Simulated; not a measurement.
# K2SiSb3: a trial structure relaxed

Aim: relax a trial structure of K2SiSb3 and see where it ends.

Computed with an electronic-structure code (DFT PBE, scalar-relativistic, plane waves, PAW, unless a step's input says otherwise).

## (1) The structure to begin with

It takes space group P6/mmm (No. 191, hexagonal). The conventional cell has a = 4.890 Å, b = 4.890 Å, c = 8.970 Å, α = 90.00°, β = 90.00°, γ = 120.00°. K (site symmetry 6mm) has 1 Si at 2.06 Å as nearest neighbours. Si (site symmetry 6/mmm) has 2 K at 2.06 Å as nearest neighbours. Around Sb (site symmetry -6m2) lie 6 Sb at 2.82 Å. Around Sb (site symmetry 6/mmm) lie 2 K at 2.42 Å.

Coordinates:

```
K Si Sb
1.0
     4.88983    0.00000    0.00000
    -2.44492    4.23472    0.00000
     0.00000    0.00000    8.97029
K Si Sb
2 1 3
Direct
  0.00000 0.00000 0.76993
  0.00000 0.00000 0.23007
  0.00000 0.00000 0.00000
  0.33333 0.66667 0.50000
  0.66667 0.33333 0.50000
  0.00000 0.00000 0.50000
```

A structure generator made this guess: random cell by space group and Wyckoff sites (P6/mmm, No. 191). The dimensions are guesses.

## (2) Probe: one point on a coarse mesh

Input file input.yaml:

```yaml
crystal:
  lattice:
    - [4.88983425, 0.0, 0.0]
    - [-2.44491712, 4.23472068, 0.0]
    - [0.0, 0.0, 8.97028853]
  atoms:
    - { symbol: K, position: [0.0, 0.0, 0.76992906] }
    - { symbol: K, position: [0.0, 0.0, 0.23007094] }
    - { symbol: Si, position: [0.0, 0.0, 0.0] }
    - { symbol: Sb, position: [0.33333333, 0.66666667, 0.5] }
    - { symbol: Sb, position: [0.66666667, 0.33333333, 0.5] }
    - { symbol: Sb, position: [0.0, 0.0, 0.5] }
basis:
  ecutwfc: 420
kpoints:
  mp_grid: { grid: [6, 6, 2] }
hamiltonian:
  xc: pbe
scf:
  occupations: { method: gaussian, width: 0.1 }
  lower_state_search: "off"
output:
  forces: true
  stress: true
  eigenvalues: true
```

Launch:

```bash
$ dft run input.yaml --threads 1 --pin off --max-ram 2048MiB --backend cpu --events-out ev --progress --plain --runs-dir out
```

Standard output, shortened:

```text
Warning: RAYON_NUM_THREADS=1 ignored (pool sized by the plan → 1); use --threads N
[...]
Pseudopotentials: kind: paw
Pseudopotential: K, paw, valence charge 9, recommended cutoff 420 eV (normal), K.paw
Pseudopotential: Si, paw, valence charge 4, recommended cutoff 420 eV (normal), Si.paw
Pseudopotential: Sb, paw, valence charge 15, recommended cutoff 420 eV (normal), Sb.paw
Functional definition: PBE
[...]
Crystal: 6 atoms, lattice volume = 185.749 Å³
Basis set: ecut = 420 eV, 3623 PW (Γ), exchange–correlation on 72×72×120 points (8 copies of the dense FFT grid, shifted against one another)
Bands: 41, of which v1, the nominal top of the filled ones, is band 34 counted from 1 (33 counted from 0)
Symmetry: 24 space group operations
[...]
SCF converged after 9 iterations
Free energy (F): -23150.342105 eV
[...]
E sigma→0 (E₀):  -23150.329862 eV
Entropy (-TS):   -0.024485 eV (-4.081 meV/atom)
Fermi energy:    7.137800 eV
[...]
--- Forces (eV/Å), atoms counted from 1 ---
  atom   1  K     -0.00000000    -0.00000000    -0.86042820
  atom   2  K      0.00000000     0.00000000     0.86042820
  atom   3  Si     0.00000000     0.00000000     0.00000000
  atom   4  Sb    -0.00000000     0.00000000     0.00000000
  atom   5  Sb     0.00000000    -0.00000000     0.00000000
  atom   6  Sb     0.00000000    -0.00000000     0.00000000
[...]
--- Stress (GPa, compression-positive) ---
       16.419680       0.000000      -0.000000
        0.000000      16.419680       0.000000
       -0.000000       0.000000      49.773649
  P = ⅓ Tr σ = 27.5377 GPa (275.377 kbar)
--- Band table (eV; the first three rows and the last of 14) ---
[...]
```

Wall time 3.5 s (1 thread of Intel Xeon 6975P-C (Granite Rapids), shared host); peak memory 0.55 GiB.

Read-out: pressure 27.5 GPa, largest force 0.86 eV/Å, gap on this mesh none (metal). A guess like this is first relaxed loosely on the coarse mesh.

(Part 1 of 3 ends here.)
